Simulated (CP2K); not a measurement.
# CH4GaO (SMILES C[O][GaH]): PM3, part 2 of 2

CP2K 2026.2. The steps go on from the part before.

## (3) The singlet cation, same level

The input, run.inp:

```
&global
   project_name run
   run_type ENERGY_FORCE
   print_level MEDIUM
&end global

&force_eval
   method QUICKSTEP
   &dft
      charge 1
      &qs
         method PM3
         eps_default 1.0E-10
         &se
            &coulomb
               cutoff [angstrom] 50
               rc_range [angstrom] 0
            &end coulomb
            &exchange
               cutoff [angstrom] 50
               rc_range [angstrom] 0
            &end exchange
         &end se
      &end qs
      &poisson
         periodic NONE
         poisson_solver ANALYTIC
      &end poisson
      &scf
         scf_guess ATOMIC
         eps_scf 1.0E-06
         max_scf 80
         added_mos 2
         &diagonalization
            algorithm STANDARD
         &end diagonalization
         &mixing
            method DIRECT_P_MIXING
            alpha 0.4
         &end mixing
      &end scf
      &print
         &moments
            periodic F
            reference COM
            max_moment 1
         &end moments
         &mo ON
            energies T
            occupation_numbers T
            ndigits 6
            &each
               qs_scf 0
            &end each
            add_last NUMERIC
         &end mo
         &hirshfeld OFF
         &end hirshfeld
      &end print
   &end dft
   &subsys
      &cell
         abc 13.3 14.3 11.7
         periodic NONE
      &end cell
      &coord
         UNIT bohr
         C     -1.0958522     1.5939840    -0.1303911
         O      0.6253104    -0.1976654     0.7827246
         Ga     1.5871810    -3.1216386    -0.6232317
         H     -1.9250640     1.0727975    -1.9581342
         H     -0.1545796     3.4239948    -0.3590480
         H     -2.6442938     1.8388925     1.2222749
         H      3.6072982    -4.6105538     1.0659945
      &end coord
      &topology
         &center_coordinates
         &end center_coordinates
      &end topology
   &end subsys
   &print
      &forces ON
      &end forces
   &end print
&end force_eval
```

Command:

```console
OMP_NUM_THREADS=1 cp2k.psmp run.inp > run.out
```

What it wrote:

```text
CP2K| version string:                                       CP2K version 2026.2
 CP2K| Input file name                                                   run.inp

 GLOBAL| Basis set file name                                           BASIS_SET
 GLOBAL| Potential file name                                           POTENTIAL
 GLOBAL| Coordinate file name                                      __STD_INPUT__
 GLOBAL| Method name                                                        CP2K
 GLOBAL| Project name                                                        run
 GLOBAL| Run type                                                   ENERGY_FORCE
 GLOBAL| FFT library                                                       FFTW3
 GLOBAL| Diagonalization library                                       ScaLAPACK
 GLOBAL| Global print level                                               MEDIUM
 GLOBAL| Total number of message passing processes                             1
 GLOBAL| Number of threads for this process                                    1
 GLOBAL| CPU model name                                                  UNKNOWN

 CELL| Volume [angstrom^3]:                                          2225.223000
 CELL| Vector a [angstrom]:      13.300     0.000     0.000   |a| =    13.300000
 CELL| Vector b [angstrom]:       0.000    14.300     0.000   |b| =    14.300000
 CELL| Vector c [angstrom]:       0.000     0.000    11.700   |c| =    11.700000
 CELL| Angle (b,c), alpha [degree]:                                    90.000000
 CELL| Angle (a,c), beta  [degree]:                                    90.000000
 CELL| Angle (a,b), gamma [degree]:                                    90.000000
 CELL| Numerically orthorhombic:                                             YES
 CELL| Periodicity                                                          NONE

 GENERATE|  Preliminary Number of Bonds generated:                             0
 GENERATE|  Achieved consistency in connectivity generation.

                                   2008 - 2015

 SEMIEMPIRICAL|                             Coulomb Integral cutoff/taper values
 SEMIEMPIRICAL| Cutoff [a.u.]                                             94.486
 SEMIEMPIRICAL| Taper  [a.u.]                                             94.486
 SEMIEMPIRICAL| Range  [a.u.]                                              0.000

 SEMIEMPIRICAL|                            Exchange Integral cutoff/taper values
 SEMIEMPIRICAL| Cutoff [a.u.]                                             94.486
 SEMIEMPIRICAL| Taper  [a.u.]                                             94.486
 SEMIEMPIRICAL| Range  [a.u.]                                              0.000

 ATOMIC KIND INFORMATION

  1. Atomic kind: C                                     Number of atoms:       1

     Orbital Basis Set                                             Carbon_STO-6G

       Number of orbital shell sets:                                           2
       Number of orbital shells:                                               2
       Number of primitive Cartesian functions:                               12
       Number of Cartesian basis functions:                                    4
       Number of spherical basis functions:                                    4
       Norm type:                                                              2

     AE Potential information for                                         Carbon
       Gaussian exponent of the core charge distribution:               3.373250
       Electronic configuration (s p d ...):                       2   2   0   0

  2. Atomic kind: O                                     Number of atoms:       1

     Orbital Basis Set                                             Oxygen_STO-6G

       Number of orbital shell sets:                                           2
       Number of orbital shells:                                               2
       Number of primitive Cartesian functions:                               12
       Number of Cartesian basis functions:                                    4
       Number of spherical basis functions:                                    4
       Norm type:                                                              2

     AE Potential information for                                         Oxygen
       Gaussian exponent of the core charge distribution:               3.753049
       Electronic configuration (s p d ...):                       2   4   0   0

  3. Atomic kind: Ga                                    Number of atoms:       1

     Orbital Basis Set                                            Gallium_STO-6G

       Number of orbital shell sets:                                           2
       Number of orbital shells:                                               2
       Number of primitive Cartesian functions:                               12
       Number of Cartesian basis functions:                                    4
       Number of spherical basis functions:                                    4
       Norm type:                                                              2

     AE Potential information for                                        Gallium
       Gaussian exponent of the core charge distribution:               1.259763
       Electronic configuration (s p d ...):                       2   1   0   0

  4. Atomic kind: H                                     Number of atoms:       4

     Orbital Basis Set                                           Hydrogen_STO-6G

       Number of orbital shell sets:                                           1
       Number of orbital shells:                                               1
       Number of primitive Cartesian functions:                                6
       Number of Cartesian basis functions:                                    1
       Number of spherical basis functions:                                    1
       Norm type:                                                              2

     AE Potential information for                                       Hydrogen
       Gaussian exponent of the core charge distribution:              12.500000
       Electronic configuration (s p d ...):                       1   0   0   0

 MOLECULE KIND INFORMATION

 All atoms are their own molecule, skipping detailed information

 TOTAL NUMBERS AND MAXIMUM NUMBERS

  Total number of            - Atomic kinds:                                   4
                             - Atoms:                                          7
                             - Shell sets:                                    10
                             - Shells:                                        10
                             - Primitive Cartesian functions:                 60
                             - Cartesian basis functions:                     16
                             - Spherical basis functions:                     16

  Maximum angular momentum of the orbital basis functions:                     1

 MODULE QUICKSTEP: ATOMIC COORDINATES IN ANGSTROM

   Atom Kind Element         X             Y             Z       Z(eff)     Mass
      1    1 C     6      5.815300      8.307450      5.975700   4.0000  12.0107
      2    2 O     8      6.726100      7.359350      6.458900   6.0000  15.9994
      3    3 Ga   31      7.235100      5.812050      5.714900   3.0000  69.7230
      4    4 H     1      5.376500      8.031650      5.008500   1.0000   1.0079
      5    4 H     1      6.313400      9.275850      5.854700   1.0000   1.0079
      6    4 H     1      4.995900      8.437050      6.691500   1.0000   1.0079
      7    4 H     1      8.304100      5.024150      6.608800   1.0000   1.0079

 SCF PARAMETERS         Density guess:                                    ATOMIC
                        --------------------------------------------------------
                        max_scf:                                              80
                        max_scf_history:                                       0
                        max_diis:                                              4
                        --------------------------------------------------------
                        eps_scf:                                        1.00E-06
                        eps_scf_history:                                0.00E+00
                        eps_diis:                                       1.00E-01
                        eps_eigval:                                     1.00E-05
                        --------------------------------------------------------
                        level_shift [a.u.]:                             0.000000
                        added MOs                                         2    0
                        --------------------------------------------------------
                        Mixing method:                           DIRECT_P_MIXING
                        --------------------------------------------------------
                        No outer SCF

 PW_GRID| Information for grid number                                          1
 PW_GRID| Cutoff [a.u.]                                                      1.0
 PW_GRID| spherical cutoff:                                                   NO
 PW_GRID|   Bounds   1             -6       5                Points:          12
 PW_GRID|   Bounds   2             -7       7                Points:          15
 PW_GRID|   Bounds   3             -4       4                Points:           9
 PW_GRID| Volume element (a.u.^3)   9.269         Volume (a.u.^3)     15016.5493
 PW_GRID| Grid span                                                    FULLSPACE

 POISSON| Solver                                                        ANALYTIC
 POISSON| Periodicity                                                       NONE

 Extrapolation method: initial_guess

 Number of electrons:                                                         16
 Number of occupied orbitals:                                                  8
 Number of molecular orbitals:                                                10

 Number of orbital functions:                                                 16
 Number of independent orbital functions:                                     16

 SCF WAVEFUNCTION OPTIMIZATION

  Step     Update method      Time    Convergence         Total energy    Change
  ------------------------------------------------------------------------------
     1 P_Mix/Diag. 0.40E+00    0.0     0.87438078       -15.2104164922 -1.52E+01
     2 P_Mix/Diag. 0.40E+00    0.0     0.50125406       -16.5200942033 -1.31E+00
     3 P_Mix/Diag. 0.40E+00    0.0     0.27010844       -17.4770210182 -9.57E-01
     4 P_Mix/Diag. 0.40E+00    0.0     0.17193383       -18.1223520199 -6.45E-01
     5 P_Mix/Diag. 0.40E+00    0.0     0.12215493       -18.5386808691 -4.16E-01
     6 P_Mix/Diag. 0.40E+00    0.0     0.08682885       -18.8003472052 -2.62E-01
     7 DIIS/Diag.  0.45E-02    0.0     0.11230485       -18.9622862091 -1.62E-01
     8 P_Mix/Diag. 0.40E+00    0.0     0.00957720       -19.2173867964 -2.55E-01
     9 DIIS/Diag.  0.13E-02    0.0     0.01345042       -19.2174833723 -9.66E-05
    10 DIIS/Diag.  0.22E-02    0.0     0.00600044       -19.2178726570 -3.89E-04
    11 DIIS/Diag.  0.30E-02    0.0     0.01350642       -19.2177390119  1.34E-04
    12 DIIS/Diag.  0.10E-02    0.0     0.01371612       -19.2179781123 -2.39E-04
    13 DIIS/Diag.  0.93E-03    0.0     0.00673555       -19.2179816618 -3.55E-06
    14 DIIS/Diag.  0.47E-04    0.0     0.00011021       -19.2180082743 -2.66E-05
    15 DIIS/Diag.  0.32E-04    0.0     0.00014824       -19.2180083024 -2.81E-08
    16 DIIS/Diag.  0.90E-05    0.0     0.00004308       -19.2180083202 -1.78E-08
    17 DIIS/Diag.  0.28E-05    0.0     0.00001336       -19.2180083215 -1.31E-09
    18 DIIS/Diag.  0.53E-06    0.0     0.00000284       -19.2180083216 -1.05E-10
    19 DIIS/Diag.  0.22E-06    0.0     0.00000163       -19.2180083216 -1.22E-11
    20 DIIS/Diag.  0.78E-07    0.0     0.00000025       -19.2180083216 -1.68E-12

  *** SCF run converged in    20 steps ***

  Core-core repulsion energy [eV]:                            738.13508351075427
  Core Hamiltonian energy [eV]:                              -805.27988781904889
  Two-electron integral energy [eV]:                         -911.60759418036730
  Electronic energy [eV]:                                   -1261.08368490923249

  Total energy [eV]:                                         -522.94860139847822

  Atomic reference energy [eV]:                               532.06008387895326
  Heat of formation [kcal/mol]:                               210.11579420793748

 MO| EIGENVALUES AND OCCUPATION NUMBERS
 MO|
 MO|  Index      Eigenvalue [a.u.]        Eigenvalue [eV]             Occupation
 MO|      1              -1.551745             -42.225121               2.000000
 MO|      2              -1.147187             -31.216545               2.000000
 MO|      3              -0.869367             -23.656677               2.000000
 MO|      4              -0.759288             -20.661291               2.000000
 MO|      5              -0.753443             -20.502238               2.000000
 MO|      6              -0.715201             -19.461621               2.000000
 MO|      7              -0.595115             -16.193893               2.000000
 MO|      8              -0.576859             -15.697129               2.000000
 MO|      9              -0.319758              -8.701057               0.000000
 MO|     10              -0.262590              -7.145447               0.000000
 MO| Sum:                                                              16.000000
 MO| E(Fermi):           -0.576859 a.u.        -15.697129 eV
 MO| Band gap:            0.257101 a.u.          6.996072 eV

 POPULATION ANALYSIS

  # Atom   Element   Kind        Atomic population                    Net charge
       1      C         1                 3.915474                      0.084526
       2      O         2                 6.410395                     -0.410395
       3      Ga        3                 1.970068                      1.029932
       4      H         4                 0.958399                      0.041601
       5      H         4                 0.926414                      0.073586
       6      H         4                 0.926580                      0.073420
       7      H         4                 0.892670                      0.107330
 # Total charge                          16.000000                      1.000000

 SE_DIPOLE| Dipole type                                             non-periodic
 SE_DIPOLE| Moment [a.u.]          -0.12374908       0.85327316       0.65664332
 SE_DIPOLE| Moment [Debye]         -0.31453877       2.16880383       1.66902069
 SE_DIPOLE| Derivative [a.u.]       0.00000000       0.00000000       0.00000000

 ENERGY| Total FORCE_EVAL ( QS ) energy [hartree]            -19.218008321634187

 FORCES| Atomic forces [hartree/bohr]
 FORCES|   Atom     x               y               z               |f|
 FORCES|      1  1.19119874E-02 -1.38852028E-02  4.89192637E-03   1.89374033E-02
 FORCES|      2 -1.50089639E-02  2.27302059E-04 -2.33280694E-02   2.77402143E-02
 FORCES|      3 -4.65778975E-03  2.34063639E-02  1.60534446E-02   2.87622315E-02
 FORCES|      4  3.30728397E-03 -4.81821441E-03  3.51732922E-04   5.85465912E-03
 FORCES|      5  7.17651852E-03  1.46161635E-03 -9.96136072E-05   7.32452478E-03
 FORCES|      6 -1.84244667E-03 -4.28910413E-03  5.63115384E-03   7.31443214E-03
 FORCES|      7 -8.86589514E-04 -2.10276100E-03 -3.50057466E-03   4.17871604E-03
 FORCES| Sum     4.30211422E-16 -6.14092110E-16  0.00000000E+00
 FORCES| Total atomic force                                       7.49793964E-16

 MEMORY| Estimated peak process memory [MiB]                                 138

 -------------------------------------------------------------------------------
 ----                             MULTIGRID INFO                            ----
 -------------------------------------------------------------------------------
 total grid count     :          1806              cutoff [a.u.]            1.00

 -------------------------------------------------------------------------------
 -                                                                             -
 -                                T I M I N G                                  -
 -                                                                             -
 -------------------------------------------------------------------------------
 SUBROUTINE                       CALLS  ASD         SELF TIME        TOTAL TIME
                                MAXIMUM       AVERAGE  MAXIMUM  AVERAGE  MAXIMUM
 CP2K                                 1  1.0    0.003    0.003    0.044    0.044
 qs_forces                            1  2.0    0.000    0.000    0.035    0.035
 qs_energies                          1  3.0    0.000    0.000    0.033    0.033
 scf_env_do_scf                       1  4.0    0.000    0.000    0.032    0.032
 scf_env_do_scf_inner_loop           20  5.0    0.001    0.001    0.032    0.032
 qs_scf_new_mos                      20  6.0    0.000    0.000    0.022    0.022
 calculate_dm_sparse                 20  7.0    0.000    0.000    0.014    0.014
 cp_dbcsr_plus_fm_fm_t               20  8.0    0.000    0.000    0.014    0.014
 dbcsr_multiply_generic              20  9.0    0.001    0.001    0.011    0.011
 rebuild_ks_matrix                   21  6.9    0.000    0.000    0.007    0.007
 build_se_fock_matrix                21  7.9    0.000    0.000    0.007    0.007
 qs_ks_update_qs_env                 20  6.0    0.000    0.000    0.007    0.007
 make_m2s                            40 10.0    0.000    0.000    0.006    0.006
 build_fock_matrix_coulomb           21  8.9    0.001    0.001    0.005    0.005
 qs_init_subsys                       1  2.0    0.001    0.001    0.005    0.005
 -------------------------------------------------------------------------------

 -------------------------------------------------------------------------------
```

It took 0.42 s on 1 thread of Arm Neoverse N1, shared host; peak memory 0.14 GiB.

## (4) Summary of results

What follows sums up all 2 parts.

At PM3:

```
                                                 quantity           value
                             doublet CH4GaO: total energy    -19.55777 Eh
                            doublet CH4GaO: dipole moment          3.02 D
doublet CH4GaO: heat of formation at this unrelaxed shape   -3.1 kcal/mol
                 doublet CH4GaO: largest force on an atom      1.668 eV/Å
                             singlet cation: total energy    -19.21801 Eh
                              singlet cation: HOMO energy       -15.70 eV
                              singlet cation: LUMO energy        -8.70 eV
                            singlet cation: HOMO–LUMO gap         7.00 eV
singlet cation: heat of formation at this unrelaxed shape  210.1 kcal/mol
                 singlet cation: largest force on an atom      1.479 eV/Å
       vertical ionisation energy (to the singlet cation)        9.245 eV
```

**Reading.** The vertical ionisation energy comes to 9.25 eV (892 kJ/mol). The largest force (doublet CH4GaO) is 1.67 eV/Å: the shape isn't a stationary point for this species at this level. Only the singlet of the ionised species was computed; a triplet could lie lower.
